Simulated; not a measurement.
# B: what a guessed cell relaxes into

The task: take a trial cell of B to zero force and stress.

Program: an electronic-structure code. Level of theory: DFT PBE, scalar-relativistic, plane waves, PAW. These are calculated values, not measurements.

## Step 1: Starting point

The structure is tetragonal, space group P4_2/mmc (No. 131). Conventional cell: a = 4.029 Å, b = 4.029 Å, c = 4.083 Å, α = 90.00°, β = 90.00°, γ = 90.00°. Around B (site symmetry m) lie 6 B at 1.95 to 2.08 Å.

As a file:

```
B
1.0
     4.02924    0.00000    0.00000
     0.00000    4.02924    0.00000
     0.00000    0.00000    4.08259
B
8
Direct
  0.74167 0.24746 0.00000
  0.25833 0.75254 0.00000
  0.75254 0.74167 0.50000
  0.24746 0.25833 0.50000
  0.74167 0.75254 0.00000
  0.25833 0.24746 0.00000
  0.75254 0.25833 0.50000
  0.24746 0.74167 0.50000
```

The cell is invented: random cell by space group and Wyckoff sites (P4_2/mmc, No. 131). Lengths come from tabulated atomic sizes and are only a guess.

## Step 2: Probe: one point on a coarse mesh

The input, input.yaml:

```yaml
crystal:
  lattice:
    - [4.02924355, 0.0, 0.0]
    - [0.0, 4.02924355, 0.0]
    - [0.0, 0.0, 4.08259069]
  atoms:
    - { symbol: B, position: [0.74166637, 0.24746059, 0.0] }
    - { symbol: B, position: [0.25833363, 0.75253941, 0.0] }
    - { symbol: B, position: [0.75253941, 0.74166637, 0.5] }
    - { symbol: B, position: [0.24746059, 0.25833363, 0.5] }
    - { symbol: B, position: [0.74166637, 0.75253941, 0.0] }
    - { symbol: B, position: [0.25833363, 0.24746059, 0.0] }
    - { symbol: B, position: [0.75253941, 0.25833363, 0.5] }
    - { symbol: B, position: [0.24746059, 0.74166637, 0.5] }
basis:
  ecutwfc: 420
kpoints:
  mp_grid: { grid: [4, 4, 4] }
hamiltonian:
  xc: pbe
scf:
  occupations: { method: gaussian, width: 0.1 }
  lower_state_search: "off"
output:
  forces: true
  stress: true
  eigenvalues: true
```

Command:

```sh
> dft run input.yaml --threads 1 --pin off --max-ram 2560MiB --backend cpu --events-out ev --progress --plain --runs-dir out
```

The program printed (excerpt; [...] marks lines left out):

```text
[...]
SCF converged after 6 iterations
Free energy (F): -1236.940656 eV
[...]
E sigma→0 (E₀):  -1236.934881 eV
Entropy (-TS):   -0.011551 eV (-1.444 meV/atom)
Fermi energy:    7.645714 eV
[...]
--- Forces (eV/Å), atoms counted from 1 ---
  atom   1  B      0.12279985     0.04377190     0.00000000
  atom   2  B     -0.12279985    -0.04377190     0.00000000
  atom   3  B     -0.04377190     0.12279985     0.00000000
  atom   4  B      0.04377190    -0.12279985     0.00000000
  atom   5  B      0.12279985    -0.04377190     0.00000000
  atom   6  B     -0.12279985     0.04377190     0.00000000
  atom   7  B     -0.04377190    -0.12279985     0.00000000
  atom   8  B      0.04377190     0.12279985     0.00000000
[...]
--- Stress (GPa, compression-positive) ---
      -30.432128       0.000000       0.000000
        0.000000     -30.432128       0.000000
        0.000000       0.000000     -36.934094
  P = ⅓ Tr σ = -32.5994 GPa (-325.994 kbar)
--- Band table (eV; the first three rows and the last of 18) ---
  k-point 0: bands = ["-6.0617", "0.9142", "1.0754", "1.1133", "1.7470", "1.8950", "1.8950", "6.0794", "6.1101", "6.3453", "6.3453", "6.3823", "6.3823", "10.0965", "10.0965", "10.4768", "10.5918", "10.5918", "10.8683"]
[...]
```

It took 2.8 s on 1 thread of Intel Xeon at 2.50GHz (Skylake/Cascade Lake), shared host; peak memory 0.32 GiB.

From the probe: pressure -32.6 GPa, largest force 0.13 eV/Å, gap on this mesh none (metal). A guess like this is first relaxed loosely on the coarse mesh.

## Step 3: Coarse relaxation

Edit input.yaml of step 2 so:

```diff
@@ -27 +27,6 @@
   eigenvalues: true
+relax:
+  adjacent_minimum: "off"
+  f_tol: 0.04
+  max_steps: 70
+  cell: { stress_tol: 0.4 }
```

Command:

```sh
> dft run input.yaml --threads 1 --pin off --max-ram 2560MiB --backend cpu --events-out ev --progress --plain --runs-dir out
```

The program printed:

```text
Warning: RAYON_NUM_THREADS=1 ignored (pool sized by the plan → 1); use --threads N
Engine: dft, x86_64-unknown-linux-gnu
Pseudopotentials: kind: paw
Pseudopotential: B, paw, valence charge 3, recommended cutoff 420 eV (normal), B.paw
Functional definition: PBE
  parameter kappa = 0.804
  parameter beta = 0.06672455060314922
  exchange = pbe_x(kappa = kappa, mu = beta*pi^2/3)
  correlation = pbe_c(beta = beta)
Crystal: 8 atoms, lattice volume = 66.280 Å³
Basis set: ecut = 420 eV, 1325 PW (Γ), exchange–correlation on 54×54×60 points (8 copies of the dense FFT grid, shifted against one another)
Bands: 20, of which v1, the nominal top of the filled ones, is band 12 counted from 1 (11 counted from 0)
Symmetry: 16 space group operations
Space group: P42/mmc (ITA 131), of the structure as read, at distance tolerance 4.0e-5 Å
k-points: 18 of 64
Non-local potential: B, projectors of the file, l = 0: 2, l = 1: 2, l = 2: 1
PAW form: soft (Blöchl's): semilocal exchange-correlation on the pseudo side does not see the compensation charge
PAW one-centre angular grid: B, 110 points (default); XC on 64 Gauss nodes
Initial density: superposition of atomic densities (neutral atoms: chi_scale 0, normalization atom), corrected by the library's trained network
Initial wavefunctions: pseudopotential atomic-orbital guess
Functional: x = pbe(κ = 0.804, μ = 0.2195149727645171), c = pbe(β = 0.06672455060314922)
SCF iter   1: F=—  HF=-1236.940660 eV  |F-HF|=—  |Δ(HF+E_count)|=         —  Δρ=2.44e-3  dr2=3.20e-3  ethr=1.77e-3  ⟨swp⟩=4.8  Hψ=1523  notcnv=0  defer=1
preconditioner: auto → Resta (q_TF=auto, 2.303 Å⁻¹)  ε∞=7.3  [insulator: Δε(μ)=0.144 eV  Ē_g=8.870 eV  σ=0.100 eV  W_gap=0.65  n_scr=18 (ndim 8)  ℏωp=22.3 eV  f_vac=0.000  D(μ)=2.21/eV (n_scr^D=18)  ε∞_Penn≈7.3]
SCF iter   2: F=—  HF=-1236.940588 eV  |F-HF|=—  |Δ(HF+E_count)|=   7.19e-5  Δρ=1.30e-3  dr2=8.38e-4  ethr=1.33e-5  ⟨swp⟩=2.3  Hψ=636  notcnv=0  defer=2
SCF iter   3: F=—  HF=-1236.940647 eV  |F-HF|=—  |Δ(HF+E_count)|=   5.86e-5  Δρ=1.22e-4  dr2=5.99e-6  ethr=3.49e-6  ⟨swp⟩=2.6  Hψ=526  notcnv=0  defer=2
SCF iter   4: F=—  HF=-1236.940656 eV  |F-HF|=—  |Δ(HF+E_count)|=   9.47e-6  Δρ=1.22e-5  dr2=4.55e-8  ethr=2.49e-8  ⟨swp⟩=2.2  Hψ=524  notcnv=0  defer=2
iter 5 did not close the SCF: its close was put off for the readings that it lacked (scf_convergence_deferred on its scf_iter line)
SCF iter   5: F=-1236.940656 eV  HF=-1236.940656 eV  |F-HF|=2.58e-9  |Δ(HF+E_count)|=   2.24e-8  Δρ=3.60e-6  dr2=3.09e-9  ethr=1.90e-10  ⟨swp⟩=2.2  Hψ=510  notcnv=0  defer=2
SCF iter   6: F=-1236.940656 eV  HF=-1236.940656 eV  |F-HF|=1.02e-11  |Δ(HF+E_count)|=   2.85e-9  Δρ=2.47e-7  dr2=1.47e-11  ethr=1.29e-11  ⟨swp⟩=5.0  Hψ=1316  notcnv=0
SCF 1 converged in 6 iterations: F = -1236.940656 eV  dr2 = 1.47e-11
relax step   1: F+E_penalty+E_count = -1236.94065648 eV  Δ(F+E_penalty+E_count) = +0.000e0 eV  max|allowed force component| = 1.228e-1 eV/Å  Δτ_max = 0.0000 Å  P = -32.599 GPa  Ω = 66.280 Å³  (6 SCF iters, dr2 threshold 1.00e-7 eV, accepted)
Crystal: 8 atoms, lattice volume = 58.318 Å³
Basis set: ecut = 420 eV, 1173 PW (Γ), exchange–correlation on 54×54×60 points (8 copies of the dense FFT grid, shifted against one another)
Initial density: handed on by an earlier stage of this run
Initial wavefunctions: those handed on with the density
iter 1 solved again at ethr=1.17e-4 eV; its pass at ethr=3.10e-3 eV (dr2=2.81e-2 eV) is discarded
SCF iter   1: F=—  HF=-1238.234422 eV  |F-HF|=—  |Δ(HF+E_count)|=         —  Δρ=8.13e-3  dr2=2.92e-2  ethr=1.17e-4  ⟨swp⟩=1.2  Hψ=2200  notcnv=0
preconditioner: auto → Resta (q_TF=auto, 2.353 Å⁻¹)  ε∞=6.9  [insulator: Δε(μ)=0.190 eV  Ē_g=9.770 eV  σ=0.100 eV  W_gap=0.77  n_scr=18 (ndim 8)  ℏωp=23.8 eV  f_vac=0.000  D(μ)=1.65/eV (n_scr^D=6)  ε∞_Penn≈6.9]
SCF iter   2: F=—  HF=-1238.227398 eV  |F-HF|=—  |Δ(HF+E_count)|=   7.02e-3  Δρ=4.78e-3  dr2=1.03e-2  ethr=1.17e-4  ⟨swp⟩=1.0  Hψ=360  notcnv=0
SCF iter   3: F=—  HF=-1238.224775 eV  |F-HF|=—  |Δ(HF+E_count)|=   2.62e-3  Δρ=4.22e-4  dr2=7.58e-5  ethr=4.28e-5  ⟨swp⟩=2.0  Hψ=562  notcnv=0
SCF iter   4: F=—  HF=-1238.224809 eV  |F-HF|=—  |Δ(HF+E_count)|=   3.35e-5  Δρ=3.10e-5  dr2=2.89e-7  ethr=3.33e-9  ⟨swp⟩=4.6  Hψ=1772  notcnv=0
SCF iter   5: F=-1238.224809 eV  HF=-1238.224809 eV  |F-HF|=8.88e-9  |Δ(HF+E_count)|=   5.56e-8  Δρ=5.24e-6  dr2=6.24e-9  ethr=1.20e-9  ⟨swp⟩=1.7  Hψ=1036  notcnv=0
the search or the solves at the SCF's close seem to have found levels that the self-consistency loop had missed (the run counts 1). By its estimate they hold under 1e-12 electrons; where the run keeps them, the occupations were computed again with them
SCF 2 converged in 5 iterations: F = -1238.224809 eV  dr2 = 6.24e-9
relax step   2: F+E_penalty+E_count = -1238.22480883 eV  Δ(F+E_penalty+E_count) = -1.284e0 eV  max|allowed force component| = 1.932e-1 eV/Å  Δτ_max = 0.0105 Å  P = -15.488 GPa  Ω = 58.318 Å³  energy of the carried Pulay correction = +1.183e-2 eV  (5 SCF iters, dr2 threshold 8.00e-7 eV, accepted)
Crystal: 8 atoms, lattice volume = 52.400 Å³
Basis set: ecut = 420 eV, 1021 PW (Γ), exchange–correlation on 54×54×60 points (8 copies of the dense FFT grid, shifted against one another)
iter 1 solved again at ethr=1.88e-4 eV; its pass at ethr=3.10e-3 eV (dr2=4.52e-2 eV) is discarded
SCF iter   1: F=—  HF=-1238.457903 eV  |F-HF|=—  |Δ(HF+E_count)|=         —  Δρ=9.65e-3  dr2=4.64e-2  ethr=1.88e-4  ⟨swp⟩=1.2  Hψ=2208  notcnv=0
preconditioner: auto → Resta (q_TF=auto, 2.395 Å⁻¹)  ε∞=6.6  [insulator: Δε(μ)=0.209 eV  Ē_g=10.607 eV  σ=0.100 eV  W_gap=0.85  n_scr=18 (ndim 8)  ℏωp=25.1 eV  f_vac=0.000  D(μ)=1.87/eV (n_scr^D=18)  ε∞_Penn≈6.6]
SCF iter   2: F=—  HF=-1238.446377 eV  |F-HF|=—  |Δ(HF+E_count)|=   1.15e-2  Δρ=5.30e-3  dr2=1.27e-2  ethr=1.88e-4  ⟨swp⟩=1.0  Hψ=360  notcnv=0
SCF iter   3: F=—  HF=-1238.442749 eV  |F-HF|=—  |Δ(HF+E_count)|=   3.63e-3  Δρ=6.49e-4  dr2=1.60e-4  ethr=5.30e-5  ⟨swp⟩=2.1  Hψ=544  notcnv=0
SCF iter   4: F=—  HF=-1238.442774 eV  |F-HF|=—  |Δ(HF+E_count)|=   2.44e-5  Δρ=6.53e-5  dr2=1.92e-6  ethr=6.68e-7  ⟨swp⟩=1.2  Hψ=406  notcnv=0
SCF iter   5: F=-1238.442774 eV  HF=-1238.442774 eV  |F-HF|=7.71e-9  |Δ(HF+E_count)|=   4.31e-7  Δρ=6.65e-6  dr2=8.70e-9  ethr=3.33e-9  ⟨swp⟩=6.8  Hψ=1651  notcnv=0
SCF 3 converged in 5 iterations: F = -1238.442774 eV  dr2 = 8.70e-9
relax step   3: F+E_penalty+E_count = -1238.44277402 eV  Δ(F+E_penalty+E_count) = -2.180e-1 eV  max|allowed force component| = 4.595e-2 eV/Å  Δτ_max = 0.0202 Å  P = +7.377 GPa  Ω = 52.400 Å³  energy of the carried Pulay correction = +2.166e-2 eV  (5 SCF iters, dr2 threshold 8.00e-7 eV, accepted)
Crystal: 8 atoms, lattice volume = 54.047 Å³
iter 1 solved again at ethr=1.52e-5 eV; its pass at ethr=3.10e-3 eV (dr2=3.66e-3 eV) is discarded
SCF iter   1: F=—  HF=-1238.478339 eV  |F-HF|=—  |Δ(HF+E_count)|=         —  Δρ=2.80e-3  dr2=3.68e-3  ethr=1.52e-5  ⟨swp⟩=1.6  Hψ=1904  notcnv=0
preconditioner: auto → Resta (q_TF=auto, 2.383 Å⁻¹)  ε∞=6.7  [insulator: Δε(μ)=0.296 eV  Ē_g=10.382 eV  σ=0.100 eV  W_gap=0.96  n_scr=18 (ndim 8)  ℏωp=24.7 eV  f_vac=0.000  D(μ)=1.38/eV (n_scr^D=6)  ε∞_Penn≈6.7]
SCF iter   2: F=—  HF=-1238.477515 eV  |F-HF|=—  |Δ(HF+E_count)|=   8.24e-4  Δρ=1.59e-3  dr2=1.14e-3  ethr=1.52e-5  ⟨swp⟩=1.0  Hψ=360  notcnv=0
SCF iter   3: F=—  HF=-1238.477228 eV  |F-HF|=—  |Δ(HF+E_count)|=   2.87e-4  Δρ=1.71e-4  dr2=1.14e-5  ethr=4.73e-6  ⟨swp⟩=2.1  Hψ=545  notcnv=0
SCF iter   4: F=—  HF=-1238.477242 eV  |F-HF|=—  |Δ(HF+E_count)|=   1.35e-5  Δρ=1.05e-5  dr2=4.58e-8  ethr=3.33e-9  ⟨swp⟩=6.3  Hψ=1652  notcnv=0
SCF iter   5: F=-1238.477242 eV  HF=-1238.477242 eV  |F-HF|=1.20e-9  |Δ(HF+E_count)|=   1.15e-8  Δρ=2.07e-6  dr2=7.71e-10  ethr=1.91e-10  ⟨swp⟩=1.6  Hψ=1031  notcnv=0
SCF 4 converged in 5 iterations: F = -1238.477242 eV  dr2 = 7.71e-10
relax step   4: F+E_penalty+E_count = -1238.47724161 eV  Δ(F+E_penalty+E_count) = -3.447e-2 eV  max|allowed force component| = 5.499e-3 eV/Å  Δτ_max = 0.0042 Å  P = -0.263 GPa  Ω = 54.047 Å³  energy of the carried Pulay correction = +1.883e-2 eV  (5 SCF iters, dr2 threshold 8.00e-7 eV, accepted)
Crystal: 8 atoms, lattice volume = 53.986 Å³
iter 1 solved again at ethr=1.55e-7 eV; its pass at ethr=3.10e-3 eV (dr2=3.72e-5 eV) is discarded
SCF iter   1: F=—  HF=-1238.477476 eV  |F-HF|=—  |Δ(HF+E_count)|=         —  Δρ=2.63e-4  dr2=3.71e-5  ethr=1.55e-7  ⟨swp⟩=2.5  Hψ=1773  notcnv=0
preconditioner: auto → Resta (q_TF=auto, 2.383 Å⁻¹)  ε∞=6.7  [insulator: Δε(μ)=0.315 eV  Ē_g=10.387 eV  σ=0.100 eV  W_gap=0.97  n_scr=18 (ndim 8)  ℏωp=24.8 eV  f_vac=0.000  D(μ)=1.39/eV (n_scr^D=6)  ε∞_Penn≈6.7]
SCF iter   2: F=—  HF=-1238.477477 eV  |F-HF|=—  |Δ(HF+E_count)|=   7.01e-7  Δρ=1.39e-4  dr2=9.66e-6  ethr=1.55e-7  ⟨swp⟩=1.0  Hψ=360  notcnv=0
SCF iter   3: F=-1238.477473 eV  HF=-1238.477473 eV  |F-HF|=1.40e-8  |Δ(HF+E_count)|=   3.53e-6  Δρ=1.22e-5  dr2=6.22e-8  ethr=2.08e-9  ⟨swp⟩=3.6  Hψ=1489  notcnv=0
the search or the solves at the SCF's close seem to have found levels that the self-consistency loop had missed (the run counts 1). By its estimate they hold under 1e-12 electrons; where the run keeps them, the occupations were computed again with them
SCF 5 converged in 3 iterations: F = -1238.477473 eV  dr2 = 6.22e-8
relax step   5: F+E_penalty+E_count = -1238.47747312 eV  Δ(F+E_penalty+E_count) = -2.315e-4 eV  max|allowed force component| = 4.656e-4 eV/Å  Δτ_max = 0.0005 Å  P = +0.001 GPa  Ω = 53.986 Å³  energy of the carried Pulay correction = +1.893e-2 eV  (3 SCF iters, dr2 threshold 4.99e-7 eV, accepted)
Basis set: ecut = 420 eV, 1021 PW (Γ), exchange–correlation on 54×54×54 points (8 copies of the dense FFT grid, shifted against one another)
Initial wavefunctions: pseudopotential atomic-orbital guess (no wavefunctions were taken with the density)
iter 1 solved again at ethr=5.36e-8 eV; its pass at ethr=3.10e-3 eV (dr2=1.29e-5 eV) is discarded
SCF iter   1: F=—  HF=-1238.469877 eV  |F-HF|=—  |Δ(HF+E_count)|=         —  Δρ=3.11e-4  dr2=4.63e-6  ethr=5.36e-8  ⟨swp⟩=3.0  Hψ=2458  notcnv=0
preconditioner: auto → Resta (q_TF=auto, 2.383 Å⁻¹)  ε∞=6.7  [insulator: Δε(μ)=0.316 eV  Ē_g=10.394 eV  σ=0.100 eV  W_gap=0.97  n_scr=18 (ndim 8)  ℏωp=24.8 eV  f_vac=0.000  D(μ)=1.39/eV (n_scr^D=6)  ε∞_Penn≈6.7]
SCF iter   2: F=—  HF=-1238.469904 eV  |F-HF|=—  |Δ(HF+E_count)|=   2.74e-5  Δρ=1.65e-4  dr2=1.32e-6  ethr=1.93e-8  ⟨swp⟩=1.4  Hψ=450  notcnv=0
SCF iter   3: F=-1238.469915 eV  HF=-1238.469915 eV  |F-HF|=2.43e-10  |Δ(HF+E_count)|=   1.04e-5  Δρ=4.01e-6  dr2=4.25e-9  ethr=2.13e-11  ⟨swp⟩=5.9  Hψ=1591  notcnv=0
SCF 6 converged in 3 iterations: F = -1238.469915 eV  dr2 = 4.25e-9
relax step   6: F+E_penalty+E_count = -1238.46991474 eV  Δ(F+E_penalty+E_count) = +7.558e-3 eV  max|allowed force component| = 4.300e-4 eV/Å  Δτ_max = 0.0000 Å  P = -0.257 GPa  Ω = 53.986 Å³  stress off target by 2.73e-1 GPa  SCF on the basis re-selected at this cell (its energy is not comparable with the rows above)  (3 SCF iters)
basis re-selected at this cell: Δ(F+E_penalty+E_count) = +7.558e-3 eV, ΔP = -0.258 GPa vs the last step (what re-selecting the basis moved, of the pressure what is left beyond the Pulay correction that the steps carried, after the strain that the cell walked since its last selection, with what the two solves' SCF thresholds leave and, on support functions, any second-order correction that the steps lacked; it is no measure of the basis error at this ecutwfc). The dense FFT grid was sized anew with the basis: this SCF ran on 27×27×27 points, the steps before it on 27×27×30, so part of this shift can come from that change (see relax.cell in the input reference). This SCF's stress stands 2.73e-1 GPa from its target on what of the cell is left free (relax.cell.stress_tol is 4.00e-1 GPa) and its largest allowed force component is 4.30e-4 eV/Å (relax.f_tol is 4.00e-2 eV/Å): within both
SCF converged after 3 iterations
Free energy (F): -1238.469915 eV
Harris-Foulkes:  -1238.469915 eV  (|F-HF|=2.43e-10)
Internal energy: -1238.462985 eV  (E = F + TS)
E sigma→0 (E₀):  -1238.466450 eV
Entropy (-TS):   -0.006930 eV (-0.866 meV/atom)
Fermi energy:    9.995877 eV
--- Per-component energies (eV) ---
  E_band       = 107.762885
  E_kinetic    = 371.096322
  E_local      = -56.979568  (includes V_loc(G=0)·N_el)
  E_nonlocal   = 99.490786
  E_hartree    = 7.982630
  E_xc         = -253.853170
  E_vxc        = -301.272471  (∫ρ·V_xc dr)
  E_paw        = -627.871858  (= ΣΔE_a)
  E_vpaw       = -20.537094  (= ΣTr[D̂ρ^β])
  E_aug_tail   = -0.000027  (compensation charges beyond the density's cutoff)
  E_ewald      = -778.328100
  E_smearing   = -0.006930  (= −TS)
  E_closure    = 0.000000  (closes the sum)
  Σ components = -1238.469915   (vs F -1238.469915, Δ=0.00e0)
--- Forces (eV/Å), atoms counted from 1 ---
  atom   1  B      0.00042999     0.00019026     0.00000000
  atom   2  B     -0.00042999    -0.00019026     0.00000000
  atom   3  B     -0.00019026     0.00042999     0.00000000
  atom   4  B      0.00019026    -0.00042999     0.00000000
  atom   5  B      0.00042999    -0.00019026     0.00000000
  atom   6  B     -0.00042999     0.00019026     0.00000000
  atom   7  B     -0.00019026    -0.00042999     0.00000000
  atom   8  B      0.00019026     0.00042999     0.00000000
  max |Σ_I F_I| component: 1.36e-19 eV/Å
--- Stress (GPa, compression-positive) ---
       -0.249049      -0.000000       0.000000
       -0.000000      -0.249049       0.000000
        0.000000       0.000000      -0.273447
  P = ⅓ Tr σ = -0.2572 GPa (-2.572 kbar)
--- Band table (eV; the first three rows and the last of 18) ---
  k-point 0: bands = ["-5.3642", "2.1717", "2.1718", "2.1718", "4.1327", "4.1340", "4.1340", "8.4073", "8.4073", "8.4082", "8.4082", "8.4082", "8.4082", "13.7300", "13.7300", "13.7311", "14.5619", "14.5619", "14.5633", "18.5142"]
  k-point 1: bands = ["-4.8350", "-0.6550", "2.7484", "2.7484", "4.5223", "4.5223", "6.8348", "6.8348", "7.3002", "7.3002", "7.9682", "8.9418", "8.9418", "12.5265", "12.5265", "13.8600", "14.4493", "16.4797", "16.4797", "19.1545"]
  k-point 2: bands = ["-3.2537", "-3.2537", "4.4163", "4.4163", "4.4163", "4.4163", "5.6482", "5.6482", "5.6482", "5.6482", "10.4557", "10.4557", "10.4557", "10.4557", "13.5415", "13.5415", "14.1626", "14.1626", "20.4849", "20.4849"]
  k-point 17: bands = ["0.9412", "0.9412", "0.9412", "0.9412", "0.9416", "0.9416", "0.9417", "0.9417", "15.2815", "15.2815", "15.2816", "15.2816", "15.2818", "15.2818", "15.2820", "15.2820", "15.2822", "15.2822", "15.2823", "15.2823"]
--- Relaxed structure (5 steps of the walk, 5 accepted, 1 SCFs on fresh bases) ---
  F+E_penalty+E_count = -1238.46991474 eV   max|allowed force component| = 4.300e-4 eV/Å   (the final SCF, on the basis selected at the relaxed cell)
  cell:  # Å, volume = 53.9858 Å³
    - [3.779377034586691, -2.39688055129135e-35, 0.0]
    - [-2.39688055129135e-35, 3.7793770345866915, 0.0]
    - [0.0, 0.0, 3.7795398914018703]
  atoms:
    - { symbol: B, position: [0.7499905595497217, 0.2499961041397823, 0.0] }
    - { symbol: B, position: [0.2500094404502785, 0.7500038958602179, 0.0] }
    - { symbol: B, position: [0.7500038958602179, 0.7499905595497217, 0.5] }
    - { symbol: B, position: [0.24999610413978232, 0.25000944045027845, 0.5] }
    - { symbol: B, position: [0.7499905595497217, 0.7500038958602179, 0.0] }
    - { symbol: B, position: [0.2500094404502785, 0.2499961041397823, 0.0] }
    - { symbol: B, position: [0.7500038958602179, 0.25000944045027845, 0.5] }
    - { symbol: B, position: [0.24999610413978232, 0.7499905595497217, 0.5] }
```

It took 16 s on 1 thread of Intel Xeon at 2.50GHz (Skylake/Cascade Lake), shared host; peak memory 0.34 GiB.

Step by step:

```csv
step,E - E(step 1) (eV/cell),largest force component (eV/Å),pressure (GPa),volume (Å³)
1,0.0000,0.1228,-32.60,66.28
2,-1.2842,0.1932,-15.49,58.32
3,-1.5021,0.0459,7.38,52.40
4,-1.5366,0.0055,-0.26,54.05
5,-1.5368,0.0005,0.00,53.99
6,-1.5293,0.0004,-0.26,53.99
```

Step 1 is the start. Step 6 repeats the geometry before it on a plane-wave basis chosen anew for that cell, so its energy need not be comparable with the rows above.

|  | before | after | change |
| --- | --- | --- | --- |
| a (Å) | 4.029 | 3.779 | -6.2 % |
| b (Å) | 4.029 | 3.779 | -6.2 % |
| c (Å) | 4.083 | 3.780 | -7.4 % |
| volume (Å³/atom) | 8.29 | 6.75 | -18.5 % |
| shortest distance (Å) | 1.947 | 1.890 | -3.0 % |
| space group (0.01 Å) | P4_2/mmc | Pm-3m | changed |

(Part 1 of 2 ends here.)
